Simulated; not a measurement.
# Si3N2: one candidate structure

Aim: relax Si3N2 from this start, Ni3S2 type (R32, No. 155), and see where it ends.

Computed with an electronic-structure code (DFT PBE, scalar-relativistic, plane waves, PAW, unless a step's input says otherwise).

2 further runs of the same task are left out: 1 that didn't finish, 1 set aside as unsound or not needed.

## (1) Starting point

It takes space group R32 (No. 155, trigonal). Conventional cell: a = 5.362 Å, b = 5.362 Å, c = 6.661 Å, α = 90.00°, β = 90.00°, γ = 120.00°. Si (site symmetry 2) is surrounded by 4 N at 2.11 to 2.14 Å and 4 Si at 2.34 to 2.37 Å. N (site symmetry 3) is surrounded by 6 Si at 2.11 to 2.14 Å.

As a file:

```
Si N
1.0
     2.68117    1.54797    2.22025
    -2.68117    1.54797    2.22025
     0.00000   -3.09595    2.22025
Si N
3 2
Direct
  0.50000 0.24490 0.75510
  0.75510 0.50000 0.24490
  0.24490 0.75510 0.50000
  0.25210 0.25210 0.25210
  0.74790 0.74790 0.74790
```

## (2) Probe: one point at the start

input.yaml

```yaml
crystal:
  lattice:
    - [2.6811690083, 1.5479736487, 2.2202458035]
    - [-2.6811690083, 1.5479736487, 2.2202458035]
    - [0.0, -3.0959472973, 2.2202458035]
  atoms:
    - { symbol: Si, position: [0.5, 0.2449, 0.7551] }
    - { symbol: Si, position: [0.7551, 0.5, 0.2449] }
    - { symbol: Si, position: [0.2449, 0.7551, 0.5] }
    - { symbol: "N", position: [0.2521, 0.2521, 0.2521] }
    - { symbol: "N", position: [0.7479, 0.7479, 0.7479] }
basis:
  ecutwfc: 420
kpoints:
  mp_grid: { grid: [6, 6, 6] }
hamiltonian:
  xc: pbe
scf:
  occupations: { method: gaussian, width: 0.1 }
  lower_state_search: "off"
output:
  forces: true
  stress: true
  eigenvalues: true
```

Run with:

```console
$ dft run input.yaml --threads 1 --pin off --max-ram 2560MiB --backend cpu --events-out ev --progress --plain --runs-dir out
```

The program printed, cut to the lines that bear on the results:

```text
Warning: RAYON_NUM_THREADS=1 ignored (pool sized by the plan → 1); use --threads N
[...]
Pseudopotentials: kind: paw
Pseudopotential: Si, paw, valence charge 4, recommended cutoff 420 eV (normal), Si.paw
Pseudopotential: N, paw, valence charge 5, recommended cutoff 420 eV (normal), N.paw
Functional definition: PBE
[...]
Crystal: 5 atoms, lattice volume = 55.289 Å³
Basis set: ecut = 420 eV, 1051 PW (Γ), exchange–correlation on 54×54×54 points (8 copies of the dense FFT grid, shifted against one another)
Bands: 16, of which v1, the nominal top of the filled ones, is band 11 counted from 1 (10 counted from 0)
Symmetry: 6 space group operations
Space group: R32 (ITA 155), of the structure as read, at distance tolerance 3.8e-5 Å
k-points: 32 of 216 (time reversal used)
[...]
SCF iter   1: F=—  HF=-2668.906989 eV  |F-HF|=—  |Δ(HF+E_count)|=         —  Δρ=1.06e-2  dr2=8.16e-2  ethr=1.77e-3  ⟨swp⟩=5.3  Hψ=3037  notcnv=0
[...]
SCF iter   7: F=-2668.889885 eV  HF=-2668.889885 eV  |F-HF|=6.42e-10  |Δ(HF+E_count)|=   5.27e-9  Δρ=1.86e-6  dr2=2.69e-9  ethr=4.55e-10  ⟨swp⟩=6.0  Hψ=2145  notcnv=0
[...]
SCF converged after 7 iterations
Free energy (F): -2668.889885 eV
[...]
E sigma→0 (E₀):  -2668.882074 eV
Entropy (-TS):   -0.015621 eV (-3.124 meV/atom)
Fermi energy:    11.114266 eV
[...]
--- Forces (eV/Å), atoms counted from 1 ---
  atom   1  Si     1.11812675    -1.93665233     0.00000000
  atom   2  Si     1.11812675     1.93665233    -0.00000000
  atom   3  Si    -2.23625349    -0.00000000     0.00000000
  atom   4  N      0.00000000    -0.00000000    -0.74445107
  atom   5  N     -0.00000000     0.00000000     0.74445107
[...]
--- Stress (GPa, compression-positive) ---
       14.479569      -0.000000      -0.000000
       -0.000000      14.479569       0.000000
       -0.000000       0.000000      34.858053
  P = ⅓ Tr σ = 21.2724 GPa (212.724 kbar)
--- Band table (eV; the first three rows and the last of 32) ---
  k-point 0: bands = ["-7.9726", "-4.7327", "2.3830", "2.3830", "2.4928", "6.1143", "6.1143", "6.1676", "6.5715", "6.9923", "6.9923", "12.7388", "13.7037", "13.7037", "15.3570", "15.3570"]
[...]
```

Wall time 2.5 s (1 thread of Intel Xeon Platinum 8375C at 2.90GHz (Ice Lake), shared host); peak memory 0.37 GiB.

From the probe: pressure 21.3 GPa, largest force 2.24 eV/Å, gap on this mesh none (metal). Stress or forces are large, so a loose relaxation on a coarse mesh comes first.

## (3) A loose first relaxation

Changes to input.yaml since step 2:

```diff
@@ -24 +24,6 @@
   eigenvalues: true
+relax:
+  adjacent_minimum: "off"
+  f_tol: 0.04
+  max_steps: 70
+  cell: { stress_tol: 0.4 }
```

Run with:

```console
$ dft run input.yaml --threads 1 --pin off --max-ram 2560MiB --backend cpu --events-out ev --progress --plain --runs-dir out
```

The program printed:

```text
Warning: RAYON_NUM_THREADS=1 ignored (pool sized by the plan → 1); use --threads N
Engine: dft, x86_64-unknown-linux-gnu
[... 4 set-up lines as earlier in the session ...]
  parameter kappa = 0.804
  parameter beta = 0.06672455060314922
  exchange = pbe_x(kappa = kappa, mu = beta*pi^2/3)
  correlation = pbe_c(beta = beta)
Crystal: 5 atoms, lattice volume = 55.289 Å³
Basis set: ecut = 420 eV, 1051 PW (Γ), exchange–correlation on 54×54×54 points (8 copies of the dense FFT grid, shifted against one another)
Bands: 16, of which v1, the nominal top of the filled ones, is band 11 counted from 1 (10 counted from 0)
[... 2 set-up lines as earlier in the session ...]
k-points: 32 of 216 (time reversal used)
Non-local potential: Si, projectors of the file, l = 0: 2, l = 1: 2, l = 2: 2
Non-local potential: N, projectors of the file, l = 0: 2, l = 1: 2, l = 2: 1
PAW form: soft (Blöchl's): semilocal exchange-correlation on the pseudo side does not see the compensation charge
PAW one-centre angular grid: Si, 110 points (default); XC on 64 Gauss nodes
PAW one-centre angular grid: N, 110 points (default); XC on 64 Gauss nodes
Initial density: superposition of atomic densities (neutral atoms: chi_scale 0, normalization atom), corrected by the library's trained network
Initial wavefunctions: pseudopotential atomic-orbital guess
Functional: x = pbe(κ = 0.804, μ = 0.2195149727645171), c = pbe(β = 0.06672455060314922)
SCF iter   1: F=—  HF=-2668.906989 eV  |F-HF|=—  |Δ(HF+E_count)|=         —  Δρ=1.06e-2  dr2=8.16e-2  ethr=1.77e-3  ⟨swp⟩=5.3  Hψ=3037  notcnv=0
preconditioner: auto → Kerker (q_TF=auto, 2.340 Å⁻¹)  [metal: Δε(μ)=0.045 eV  Ē_g=10.356 eV  σ=0.100 eV  W_gap=0.24  n_scr=12 (ndim 8)  ℏωp=23.4 eV  f_vac=0.000  D(μ)=3.03/eV (n_scr^D=26)]
SCF iter   2: F=—  HF=-2668.894565 eV  |F-HF|=—  |Δ(HF+E_count)|=   1.24e-2  Δρ=5.74e-3  dr2=2.38e-2  ethr=3.71e-4  ⟨swp⟩=1.0  Hψ=768  notcnv=0
SCF iter   3: F=—  HF=-2668.889866 eV  |F-HF|=—  |Δ(HF+E_count)|=   4.70e-3  Δρ=1.02e-3  dr2=4.30e-4  ethr=1.08e-4  ⟨swp⟩=2.6  Hψ=796  notcnv=0  defer=1
SCF iter   4: F=—  HF=-2668.889843 eV  |F-HF|=—  |Δ(HF+E_count)|=   2.22e-5  Δρ=2.52e-4  dr2=2.97e-5  ethr=1.95e-6  ⟨swp⟩=2.8  Hψ=885  notcnv=0  defer=1
SCF iter   5: F=—  HF=-2668.889884 eV  |F-HF|=—  |Δ(HF+E_count)|=   4.09e-5  Δρ=7.29e-5  dr2=2.98e-6  ethr=1.35e-7  ⟨swp⟩=2.5  Hψ=830  notcnv=0  defer=1
SCF iter   6: F=—  HF=-2668.889885 eV  |F-HF|=—  |Δ(HF+E_count)|=   6.66e-7  Δρ=1.42e-5  dr2=1.49e-7  ethr=1.36e-8  ⟨swp⟩=2.3  Hψ=793  notcnv=0  defer=1
SCF iter   7: F=-2668.889885 eV  HF=-2668.889885 eV  |F-HF|=6.41e-10  |Δ(HF+E_count)|=   5.31e-9  Δρ=1.86e-6  dr2=2.69e-9  ethr=4.55e-10  ⟨swp⟩=6.0  Hψ=2144  notcnv=0
SCF 1 converged in 7 iterations: F = -2668.889885 eV  dr2 = 2.69e-9
relax step   1: F+E_penalty+E_count = -2668.88988500 eV  Δ(F+E_penalty+E_count) = +0.000e0 eV  max|allowed force component| = 2.236e0 eV/Å  Δτ_max = 0.0000 Å  P = +21.272 GPa  Ω = 55.289 Å³  (7 SCF iters, dr2 threshold 1.00e-7 eV, accepted)
Crystal: 5 atoms, lattice volume = 58.385 Å³
Basis set: ecut = 420 eV, 1141 PW (Γ), exchange–correlation on 54×54×54 points (8 copies of the dense FFT grid, shifted against one another)
Initial density: handed on by an earlier stage of this run
Initial wavefunctions: those handed on with the density
iter 1 solved again at ethr=2.34e-4 eV; its pass at ethr=3.10e-3 eV (dr2=5.14e-2 eV) is discarded
SCF iter   1: F=—  HF=-2669.584344 eV  |F-HF|=—  |Δ(HF+E_count)|=         —  Δρ=7.86e-3  dr2=5.33e-2  ethr=2.34e-4  ⟨swp⟩=1.0  Hψ=3584  notcnv=0
preconditioner: auto → Kerker (q_TF=auto, 2.319 Å⁻¹)  [metal: Δε(μ)=0.043 eV  Ē_g=10.101 eV  σ=0.100 eV  W_gap=0.24  n_scr=12 (ndim 8)  ℏωp=22.8 eV  f_vac=0.000  D(μ)=2.66/eV (n_scr^D=26)]
SCF iter   2: F=—  HF=-2669.574590 eV  |F-HF|=—  |Δ(HF+E_count)|=   9.75e-3  Δρ=4.59e-3  dr2=1.89e-2  ethr=2.34e-4  ⟨swp⟩=1.0  Hψ=512  notcnv=0
SCF iter   3: F=—  HF=-2669.569875 eV  |F-HF|=—  |Δ(HF+E_count)|=   4.71e-3  Δρ=7.65e-4  dr2=5.09e-4  ethr=8.59e-5  ⟨swp⟩=2.8  Hψ=814  notcnv=0
SCF iter   4: F=—  HF=-2669.569883 eV  |F-HF|=—  |Δ(HF+E_count)|=   7.79e-6  Δρ=2.13e-4  dr2=3.74e-5  ethr=2.31e-6  ⟨swp⟩=2.1  Hψ=836  notcnv=0
SCF iter   5: F=—  HF=-2669.569893 eV  |F-HF|=—  |Δ(HF+E_count)|=   1.04e-5  Δρ=4.94e-5  dr2=1.47e-6  ethr=1.70e-7  ⟨swp⟩=2.8  Hψ=833  notcnv=0
SCF iter   6: F=-2669.569894 eV  HF=-2669.569894 eV  |F-HF|=3.06e-8  |Δ(HF+E_count)|=   7.91e-7  Δρ=8.62e-6  dr2=4.56e-8  ethr=2.27e-9  ⟨swp⟩=6.4  Hψ=2581  notcnv=0
SCF 2 converged in 6 iterations: F = -2669.569894 eV  dr2 = 4.56e-8
relax step   2: F+E_penalty+E_count = -2669.56989405 eV  Δ(F+E_penalty+E_count) = -6.800e-1 eV  max|allowed force component| = 1.749e0 eV/Å  Δτ_max = 0.0614 Å  P = +10.670 GPa  Ω = 58.385 Å³  energy of the carried Pulay correction = -5.528e-3 eV  (6 SCF iters, dr2 threshold 5.00e-7 eV, accepted)
Crystal: 5 atoms, lattice volume = 60.778 Å³
Basis set: ecut = 420 eV, 1179 PW (Γ), exchange–correlation on 54×54×54 points (8 copies of the dense FFT grid, shifted against one another)
iter 1 solved again at ethr=2.82e-4 eV; its pass at ethr=3.10e-3 eV (dr2=6.21e-2 eV) is discarded
SCF iter   1: F=—  HF=-2670.214313 eV  |F-HF|=—  |Δ(HF+E_count)|=         —  Δρ=8.72e-3  dr2=6.53e-2  ethr=2.82e-4  ⟨swp⟩=1.0  Hψ=3520  notcnv=0
preconditioner: auto → none  [insulator: Δε(μ)=0.097 eV  Ē_g=9.888 eV  σ=0.100 eV  W_gap=0.51  n_scr=12 (ndim 8)  ℏωp=22.3 eV  f_vac=0.000  D(μ)=1.95/eV (n_scr^D=18)  ε∞_Penn≈6.1]
SCF iter   2: F=—  HF=-2670.199650 eV  |F-HF|=—  |Δ(HF+E_count)|=   1.47e-2  Δρ=3.76e-3  dr2=6.49e-3  ethr=2.82e-4  ⟨swp⟩=2.4  Hψ=750  notcnv=0
SCF iter   3: F=—  HF=-2670.198764 eV  |F-HF|=—  |Δ(HF+E_count)|=   8.85e-4  Δρ=1.31e-3  dr2=8.46e-4  ethr=2.95e-5  ⟨swp⟩=2.5  Hψ=803  notcnv=0
SCF iter   4: F=—  HF=-2670.198689 eV  |F-HF|=—  |Δ(HF+E_count)|=   7.49e-5  Δρ=3.15e-4  dr2=2.80e-5  ethr=3.85e-6  ⟨swp⟩=2.5  Hψ=799  notcnv=0
SCF iter   5: F=—  HF=-2670.198632 eV  |F-HF|=—  |Δ(HF+E_count)|=   5.69e-5  Δρ=2.77e-5  dr2=2.07e-7  ethr=1.27e-7  ⟨swp⟩=2.1  Hψ=857  notcnv=0
SCF iter   6: F=-2670.198633 eV  HF=-2670.198633 eV  |F-HF|=1.12e-9  |Δ(HF+E_count)|=   1.70e-7  Δρ=4.02e-6  dr2=5.46e-9  ethr=9.42e-10  ⟨swp⟩=3.5  Hψ=2429  notcnv=0
SCF 3 converged in 6 iterations: F = -2670.198633 eV  dr2 = 5.46e-9
relax step   3: F+E_penalty+E_count = -2670.19863267 eV  Δ(F+E_penalty+E_count) = -6.287e-1 eV  max|allowed force component| = 1.538e0 eV/Å  Δτ_max = 0.0736 Å  P = +2.510 GPa  Ω = 60.778 Å³  energy of the carried Pulay correction = -9.599e-3 eV  (6 SCF iters, dr2 threshold 5.00e-7 eV, accepted)
[... from here on, the SCF cycles and remarks between the steps are left out ...]
relax step   4: F+E_penalty+E_count = -2671.42602266 eV  Δ(F+E_penalty+E_count) = -1.227e0 eV  max|allowed force component| = 2.810e0 eV/Å  Δτ_max = 0.0951 Å  P = -1.404 GPa  Ω = 61.606 Å³  energy of the carried Pulay correction = -1.097e-2 eV  (6 SCF iters, dr2 threshold 5.00e-7 eV, accepted)
relax step   5: F+E_penalty+E_count = -2673.05368506 eV  Δ(F+E_penalty+E_count) = -1.628e0 eV  max|allowed force component| = 2.724e0 eV/Å  Δτ_max = 0.1578 Å  P = +0.337 GPa  Ω = 62.200 Å³  energy of the carried Pulay correction = -1.194e-2 eV  (6 SCF iters, dr2 threshold 5.00e-7 eV, accepted)
relax step   6: F+E_penalty+E_count = -2674.14273323 eV  Δ(F+E_penalty+E_count) = -1.089e0 eV  max|allowed force component| = 1.611e0 eV/Å  Δτ_max = 0.1950 Å  P = +1.457 GPa  Ω = 63.098 Å³  energy of the carried Pulay correction = -1.339e-2 eV  (6 SCF iters, dr2 threshold 5.00e-7 eV, accepted)
relax step   7: F+E_penalty+E_count = -2674.60069729 eV  Δ(F+E_penalty+E_count) = -4.580e-1 eV  max|allowed force component| = 3.500e-1 eV/Å  Δτ_max = 0.1952 Å  P = -1.507 GPa  Ω = 64.564 Å³  energy of the carried Pulay correction = -1.571e-2 eV  (6 SCF iters, dr2 threshold 5.00e-7 eV, accepted)
relax step   8: F+E_penalty+E_count = -2674.61269463 eV  Δ(F+E_penalty+E_count) = -1.200e-2 eV  max|allowed force component| = 8.425e-2 eV/Å  Δτ_max = 0.0473 Å  P = +0.140 GPa  Ω = 65.090 Å³  energy of the carried Pulay correction = -1.653e-2 eV  (6 SCF iters, dr2 threshold 5.00e-7 eV, accepted)
relax step   9: F+E_penalty+E_count = -2674.61475439 eV  Δ(F+E_penalty+E_count) = -2.060e-3 eV  max|allowed force component| = 2.163e-3 eV/Å  Δτ_max = 0.0133 Å  P = +0.021 GPa  Ω = 64.824 Å³  energy of the carried Pulay correction = -1.612e-2 eV  (6 SCF iters, dr2 threshold 4.44e-7 eV, accepted)
relax step  10: F+E_penalty+E_count = -2674.76349058 eV  Δ(F+E_penalty+E_count) = -1.487e-1 eV  max|allowed force component| = 2.543e-2 eV/Å  Δτ_max = 0.0000 Å  P = +2.136 GPa  Ω = 64.824 Å³  stress off target by 5.06e0 GPa  SCF on the basis re-selected at this cell (its energy is not comparable with the rows above)  (6 SCF iters)
relax step  11: F+E_penalty+E_count = -2674.78567445 eV  Δ(F+E_penalty+E_count) = -2.218e-2 eV  max|allowed force component| = 2.529e-2 eV/Å  Δτ_max = 0.0022 Å  P = +0.525 GPa  Ω = 66.311 Å³  energy of the carried Pulay correction = -3.098e-3 eV  (6 SCF iters, dr2 threshold 5.00e-7 eV, accepted)
relax step  12: F+E_penalty+E_count = -2674.78547958 eV  Δ(F+E_penalty+E_count) = +1.949e-4 eV  max|allowed force component| = 6.068e-3 eV/Å  Δτ_max = 0.0024 Å  P = -0.028 GPa  Ω = 66.657 Å³  energy of the carried Pulay correction = -3.857e-3 eV  (6 SCF iters, dr2 threshold 5.00e-7 eV, accepted)
iter 1 solved again at ethr=3.41e-7 eV; its pass at ethr=3.10e-3 eV (dr2=7.51e-5 eV) is discarded
SCF iter   1: F=—  HF=-2674.789793 eV  |F-HF|=—  |Δ(HF+E_count)|=         —  Δρ=1.68e-4  dr2=2.80e-6  ethr=3.41e-7  ⟨swp⟩=3.0  Hψ=4507  notcnv=0
preconditioner: auto → none  [insulator: Δε(μ)=0.233 eV  Ē_g=10.592 eV  σ=0.100 eV  W_gap=0.61  n_scr=12 (ndim 8)  ℏωp=21.3 eV  f_vac=0.000  D(μ)=0.50/eV (n_scr^D=0)  ε∞_Penn≈5.1]
SCF iter   2: F=—  HF=-2674.789854 eV  |F-HF|=—  |Δ(HF+E_count)|=   6.15e-5  Δρ=8.01e-5  dr2=4.54e-7  ethr=1.27e-8  ⟨swp⟩=2.7  Hψ=935  notcnv=0
SCF iter   3: F=—  HF=-2674.789857 eV  |F-HF|=—  |Δ(HF+E_count)|=   2.90e-6  Δρ=1.29e-5  dr2=1.75e-8  ethr=2.06e-9  ⟨swp⟩=2.0  Hψ=852  notcnv=0
iter 4 did not close the SCF: its close was put off for the readings that it lacked (scf_convergence_deferred on its scf_iter line)
SCF iter   4: F=-2674.789857 eV  HF=-2674.789857 eV  |F-HF|=3.51e-10  |Δ(HF+E_count)|=   8.79e-8  Δρ=1.38e-6  dr2=7.70e-10  ethr=7.97e-11  ⟨swp⟩=2.0  Hψ=865  notcnv=0
iter 5 did not close the SCF: its close was put off for the readings that it lacked (scf_convergence_deferred on its scf_iter line)
SCF iter   5: F=-2674.789857 eV  HF=-2674.789857 eV  |F-HF|=3.41e-11  |Δ(HF+E_count)|=  5.85e-10  Δρ=3.59e-7  dr2=3.94e-11  ethr=3.50e-12  ⟨swp⟩=2.3  Hψ=756  notcnv=0
SCF iter   6: F=-2674.789857 eV  HF=-2674.789857 eV  |F-HF|=2.73e-12  |Δ(HF+E_count)|=  4.55e-11  Δρ=6.59e-8  dr2=1.08e-12  ethr=1.00e-12  ⟨swp⟩=2.0  Hψ=1457  notcnv=0
SCF 13 converged in 6 iterations: F = -2674.789857 eV  dr2 = 1.08e-12
relax step  13: F+E_penalty+E_count = -2674.78985722 eV  Δ(F+E_penalty+E_count) = -4.378e-3 eV  max|allowed force component| = 5.525e-3 eV/Å  Δτ_max = 0.0000 Å  P = -0.003 GPa  Ω = 66.657 Å³  stress off target by 9.92e-2 GPa  SCF on the basis re-selected at this cell (its energy is not comparable with the rows above)  (6 SCF iters)
basis re-selected at this cell: Δ(F+E_penalty+E_count) = -4.378e-3 eV, ΔP = +0.025 GPa vs the last step (what re-selecting the basis moved, of the pressure what is left beyond the Pulay correction that the steps carried, after the strain that the cell walked since its last selection, with what the two solves' SCF thresholds leave and, on support functions, any second-order correction that the steps lacked; it is no measure of the basis error at this ecutwfc). This SCF's stress stands 9.92e-2 GPa from its target on what of the cell is left free (relax.cell.stress_tol is 4.00e-1 GPa) and its largest allowed force component is 5.53e-3 eV/Å (relax.f_tol is 4.00e-2 eV/Å): within both
SCF converged after 6 iterations
Free energy (F): -2674.789857 eV
Harris-Foulkes:  -2674.789857 eV  (|F-HF|=2.73e-12)
Internal energy: -2674.787356 eV  (E = F + TS)
E sigma→0 (E₀):  -2674.788607 eV
Entropy (-TS):   -0.002501 eV (-0.500 meV/atom)
Fermi energy:    7.967017 eV
--- Per-component energies (eV) ---
  E_band       = 20.858208
  E_kinetic    = 388.499715
  E_local      = -600.976792  (includes V_loc(G=0)·N_el)
  E_nonlocal   = 166.968351
  E_hartree    = 202.630786
  E_xc         = -286.224787
  E_vxc        = -293.718899  (∫ρ·V_xc dr)
  E_paw        = -1792.213292  (= ΣΔE_a)
  E_vpaw       = -45.175938  (= ΣTr[D̂ρ^β])
  E_aug_tail   = 0.000214  (compensation charges beyond the density's cutoff)
  E_ewald      = -753.471551
  E_smearing   = -0.002501  (= −TS)
  E_closure    = 0.000000  (closes the sum)
  Σ components = -2674.789857   (vs F -2674.789857, Δ=0.00e0)
--- Forces (eV/Å), atoms counted from 1 ---
  atom   1  Si     0.00111408    -0.00192964     0.00000000
  atom   2  Si     0.00111408     0.00192964    -0.00000000
  atom   3  Si    -0.00222816     0.00000000     0.00000000
  atom   4  N     -0.00000000     0.00000000     0.00552509
  atom   5  N     -0.00000000    -0.00000000    -0.00552509
  max |Σ_I F_I| component: 3.43e-16 eV/Å
--- Stress (GPa, compression-positive) ---
       -0.053950      -0.000000       0.000000
       -0.000000      -0.053950       0.000000
        0.000000       0.000000       0.099219
  P = ⅓ Tr σ = -0.0029 GPa (-0.029 kbar)
--- Band table (eV; the first three rows and the last of 32) ---
  k-point 0: bands = ["-9.7188", "-7.3753", "-0.3258", "-0.3258", "1.6271", "1.6271", "1.6851", "4.6080", "5.4091", "6.9592", "6.9592", "9.7037", "9.7037", "11.5694", "13.3945", "13.3945"]
  k-point 1: bands = ["-9.5951", "-7.5038", "-0.7284", "-0.2140", "0.9173", "1.7838", "2.9655", "4.2024", "5.4545", "6.7848", "7.0571", "8.6839", "10.1969", "11.6535", "13.1191", "13.7261"]
  k-point 2: bands = ["-9.2745", "-7.8404", "-1.3046", "-0.2088", "0.9954", "2.1075", "3.6010", "3.9062", "5.6109", "6.5649", "6.6986", "7.9879", "10.6662", "11.8051", "12.9379", "13.5843"]
  k-point 31: bands = ["-8.7631", "-7.7879", "-1.1408", "-1.1408", "0.7253", "1.1730", "1.1730", "3.0697", "6.5094", "7.3946", "7.3946", "10.1152", "11.6829", "11.6829", "14.1143", "15.5296"]
--- Relaxed structure (11 steps of the walk, 11 accepted, 2 SCFs on fresh bases) ---
  F+E_penalty+E_count = -2674.78985722 eV   max|allowed force component| = 5.525e-3 eV/Å   (the final SCF, on the basis selected at the relaxed cell)
  cell:  # Å, volume = 66.6569 Å³
    - [2.637000451167017, 1.522472920355214, 2.7671595350365723]
    - [-2.637000451167017, 1.522472920355214, 2.7671595350365723]
    - [-1.537538247151381e-17, -3.0449458406481114, 2.7671595350708587]
  atoms:
    - { symbol: Si, position: [0.5, 0.17312049390065337, 0.8268795060993467] }
    - { symbol: Si, position: [0.8268795060993466, 0.5000000000000001, 0.17312049390065337] }
    - { symbol: Si, position: [0.17312049390065348, 0.8268795060993466, 0.5000000000000002] }
    - { symbol: N, position: [0.16687010592285464, 0.16687010592285464, 0.16687010592285462] }
    - { symbol: N, position: [0.8331298940771454, 0.8331298940771454, 0.8331298940771454] }
```

Run time: 44 s. Hardware: 1 thread of Intel Xeon Platinum 8375C at 2.90GHz (Ice Lake), shared host; peak memory 0.4 GiB.

The steps of the relaxation:

```
step  energy from step 1 (eV/cell)  largest force component (eV/Å)  pressure (GPa)  volume (Å³)
   1                        0.0000                          2.2363           21.27        55.29
   2                       -0.6800                          1.7486           10.67        58.38
   3                       -1.3087                          1.5379            2.51        60.78
   4                       -2.5361                          2.8098           -1.40        61.61
   5                       -4.1638                          2.7243            0.34        62.20
   6                       -5.2528                          1.6111            1.46        63.10
   7                       -5.7108                          0.3500           -1.51        64.56
   8                       -5.7228                          0.0842            0.14        65.09
   9                       -5.7249                          0.0022            0.02        64.82
  10                       -5.8736                          0.0254            2.14        64.82
  11                       -5.8958                          0.0253            0.53        66.31
  12                       -5.8956                          0.0061           -0.03        66.66
  13                       -5.9000                          0.0055            0.00        66.66
```

Step 1 is the start. Steps 10, 13 each repeat the geometry before them on a plane-wave basis chosen anew, so the energy can jump there without any move.

Lengths and angles in the start's conventional setting:

|  | before | after | change |
| --- | --- | --- | --- |
| a (Å) | 5.362 | 5.274 | -1.6 % |
| b (Å) | 5.362 | 5.274 | -1.6 % |
| c (Å) | 6.661 | 8.301 | +24.6 % |
| volume (Å³/atom) | 11.06 | 13.33 | +20.6 % |
| shortest distance (Å) | 2.108 | 1.775 | -15.8 % |
| space group (0.01 Å) | R32 | R32 | same |

Forces and stress were held to the start's 6 operations: a distortion of lower symmetry was not tested.

(Part 1 of 2 ends here.)
